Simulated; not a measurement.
# Al2H: one candidate of a structure search, part 2 of 2

Aim: relax a trial structure of Al2H and see where it ends.

DFT PBE, scalar-relativistic, plane waves, PAW. Earlier steps stand in the parts before.

**4. Final relaxation**

The end of the coarse run is made exact in the group found at a tolerance of 0.06 Å and reduced to its primitive cell.

input.yaml

```yaml
crystal:
  lattice:
    - [2.8527526252, 0.0, 0.0]
    - [-1.4263763126, 2.4705562441, 0.0]
    - [0.0, 0.0, 5.0526710727]
  atoms:
    - { symbol: Al, position: [0.3333333333, 0.6666666667, 0.2709058144] }
    - { symbol: Al, position: [0.6666666667, 0.3333333333, 0.7290941856] }
    - { symbol: H, position: [0.0, 0.0, 0.0] }
basis:
  ecutwfc: 420
kpoints:
  mp_grid: { grid: [18, 18, 10] }
hamiltonian:
  xc: pbe
scf:
  occupations: { method: gaussian, width: 0.1 }
output:
  forces: true
  stress: true
  eigenvalues: true
relax:
  adjacent_minimum: "off"
  f_tol: 0.01
  max_steps: 80
  cell: { stress_tol: 0.05 }
```

The run is started by

```console
dft run input.yaml --threads 1 --pin off --max-ram 2560MiB --backend cpu --events-out ev --progress --plain --runs-dir out
```

Log, shortened:

```text
Warning: RAYON_NUM_THREADS=1 ignored (pool sized by the plan → 1); use --threads N
[...]
Pseudopotentials: kind: paw
Pseudopotential: Al, paw, valence charge 3, recommended cutoff 420 eV (normal), Al.paw
Pseudopotential: H, paw, valence charge 1, recommended cutoff 420 eV (normal), H.paw
Functional definition: PBE
[...]
Crystal: 3 atoms, lattice volume = 35.611 Å³
Basis set: ecut = 420 eV, 713 PW (Γ), exchange–correlation on 40×40×72 points (8 copies of the dense FFT grid, shifted against one another)
Bands: 8, of which v1, the nominal top of the filled ones, is band 4 counted from 1 (3 counted from 0)
Symmetry: 12 space group operations
Space group: P-3m1 (ITA 164), of the structure as read, at distance tolerance 3.3e-5 Å
k-points: 330 of 3240
[...]
SCF iter   1: F=—  HF=-1090.076763 eV  |F-HF|=—  |Δ(HF+E_count)|=         —  Δρ=3.00e-3  dr2=3.38e-3  ethr=1.77e-3  ⟨swp⟩=5.3  Hψ=20301  notcnv=0
[...]
--- Stress (GPa, compression-positive) ---
       -0.014133      -0.000000       0.000000
       -0.000000      -0.014133      -0.000000
        0.000000      -0.000000       0.020251
  P = ⅓ Tr σ = -0.0027 GPa (-0.027 kbar)
--- Band table (eV; the first three rows and the last of 330) ---
  k-point 0: bands = ["-4.2450", "1.1496", "2.0778", "15.7392", "17.8904", "18.0308", "18.4206", "18.4206"]
[...]
--- Relaxed structure (3 steps of the walk, 3 accepted, 1 SCFs on fresh bases) ---
  F+E_penalty+E_count = -1090.07709156 eV   max|allowed force component| = 4.783e-4 eV/Å   (the final SCF, on the basis selected at the relaxed cell)
  cell:  # Å, volume = 35.7508 Å³
    - [2.853900278572636, 0.0, 0.0]
    - [-1.426950139286318, 2.4715501411113885, 2.776790817173774e-32]
    - [0.0, 5.678968317469704e-32, 5.068470889088859]
  atoms:
    - { symbol: Al, position: [0.33333333333333337, 0.6666666666666667, 0.26892863409938406] }
    - { symbol: Al, position: [0.6666666666666667, 0.33333333333333337, 0.7310713659006159] }
    - { symbol: H, position: [1.277822766732231e-34, -1.353390914954058e-36, 1.7881666892711104e-21] }
```

Wall time 21 s (1 thread of Intel Xeon at 2.70GHz, shared host); peak memory 0.43 GiB.

The steps of the relaxation:

```csv
step,E - E(step 1) (eV/cell),largest force component (eV/Å),pressure (GPa),volume (Å³)
1,0.0000,0.0664,0.30,35.61
2,-0.0008,0.0005,0.02,35.74
3,-0.0008,0.0004,0.00,35.75
4,-0.0009,0.0005,0.00,35.75
```

Step 1 is the start. Step 4 repeats the geometry before it on a plane-wave basis chosen anew for that cell, so its energy need not be comparable with the rows above.

|  | before | after | change |
| --- | --- | --- | --- |
| a (Å) | 2.853 | 2.854 | 0.0 % |
| b (Å) | 2.853 | 2.854 | 0.0 % |
| c (Å) | 5.053 | 5.068 | +0.3 % |
| volume (Å³/atom) | 11.87 | 11.92 | +0.4 % |
| shortest distance (Å) | 2.142 | 2.138 | -0.1 % |
| space group (0.01 Å) | P-3m1 | P-3m1 | same |

Forces and stress were held to the start's 12 operations: a distortion of lower symmetry was not tested.

**5. Variant: xc r2scan, ecutwfc left out**

input.yaml

```yaml
crystal:
  lattice:
    - [2.8539002786, 0.0, 0.0]
    - [-1.4269501393, 2.4715501411, 0.0]
    - [0.0, 0.0, 5.0684708891]
  atoms:
    - { symbol: Al, position: [0.3333333333, 0.6666666667, 0.2689286341] }
    - { symbol: Al, position: [0.6666666667, 0.3333333333, 0.7310713659] }
    - { symbol: H, position: [0.0, 0.0, 0.0] }
kpoints:
  mp_grid: { grid: [18, 18, 10] }
hamiltonian:
  xc: r2scan
scf:
  occupations: { method: gaussian, width: 0.1 }
output:
  forces: true
  eigenvalues: true
  stress: true
```

The run is started by

```console
dft run input.yaml --threads 1 --pin off --max-ram 2560MiB --backend cpu --events-out ev --progress --plain --runs-dir out
```

Log, shortened:

```text
Warning: RAYON_NUM_THREADS=1 ignored (pool sized by the plan → 1); use --threads N
[...]
Pseudopotentials: kind: paw
Pseudopotential: Al, paw, valence charge 3, recommended cutoff 500 eV (meta_gga), Al.paw
Pseudopotential: H, paw, valence charge 1, recommended cutoff 500 eV (meta_gga), H.paw
Functional definition: r2SCAN
[...]
Crystal: 3 atoms, lattice volume = 35.751 Å³
Basis set: ecut = 500 eV, 907 PW (Γ), exchange–correlation on 96×96×160 points (64 copies of the dense FFT grid, shifted against one another)
Bands: 8, of which v1, the nominal top of the filled ones, is band 4 counted from 1 (3 counted from 0)
Symmetry: 12 space group operations
Space group: P-3m1 (ITA 164), of the structure as read, at distance tolerance 3.3e-5 Å
k-points: 330 of 3240
[...]
SCF iter   1: F=—  HF=-1095.837189 eV  |F-HF|=—  |Δ(HF+E_count)|=         —  Δρ=4.82e-3  dr2=8.84e-3  dr2_τ=9.35e-3  ethr=1.77e-3  ⟨swp⟩=5.2  Hψ=20367  notcnv=0
[...]
SCF iter   7: F=-1095.849283 eV  HF=-1095.849283 eV  |F-HF|=3.01e-9  |Δ(HF+E_count)|=   7.34e-7  Δρ=6.45e-6  dr2=1.47e-8  dr2_τ=1.15e-10  ethr=1.43e-9  ⟨swp⟩=4.6  Hψ=11666  notcnv=0
[...]
SCF converged after 7 iterations
Free energy (F): -1095.849283 eV
[...]
E sigma→0 (E₀):  -1095.846405 eV
Entropy (-TS):   -0.005756 eV (-1.919 meV/atom)
Fermi energy:    7.851832 eV
[...]
--- Forces (eV/Å), atoms counted from 1 ---
  atom   1  Al    -0.00000000     0.00000000     0.01081442
  atom   2  Al     0.00000000    -0.00000000    -0.01081442
  atom   3  H      0.00000000    -0.00000000     0.00000000
[...]
--- Stress (GPa, compression-positive) ---
       -3.387361      -0.000000       0.000000
        0.000000      -3.387361      -0.000000
        0.000000       0.000000      -3.535561
  P = ⅓ Tr σ = -3.4368 GPa (-34.368 kbar)
--- Band table (eV; the first three rows and the last of 330) ---
  k-point 0: bands = ["-5.0048", "0.6597", "1.8606", "16.3649", "18.6703", "18.7036", "19.1193", "19.1193"]
[...]
```

Run time: 10 s. Hardware: 1 thread of Intel Xeon at 2.70GHz, shared host; peak memory 0.51 GiB.

```
    run     ending   energy change  pressure (GPa)  gap (eV)  force (eV/Å)  cycles  time
 step 4  converged               -             0.0      0.00          0.00       -  21 s
variant  converged  not comparable            -3.4      0.00          0.01       7  10 s
```

A change of functional puts the total energy on another scale; the pressure goes from 0.0 to -3.4 GPa. The cutoff changed too.

**6. Summary of results**

What follows sums up all 2 parts.

```
                                                              quantity                                                                       value
                                symmetry at the end (tolerance 0.05 Å)                                                 space group P-3m1 (No. 164)
                                                     conventional cell  a = 2.854 Å, b = 2.854 Å, c = 5.068 Å, α = 90.00°, β = 90.00°, γ = 120.00°
                                                                volume                                                               11.92 Å³/atom
energy over the elements (uncorrected; H, N, O, F and Cl as molecules)                                                               +0.27 eV/atom
                                                       gap on the mesh                                                                none (metal)
```

The space group P-3m1 (No. 164) is kept, at nearly the size of the first guess. The formation energy is positive, so the separate elements lie lower. No finished test with a distortion of lower symmetry is shown, so the end may be a saddle point.
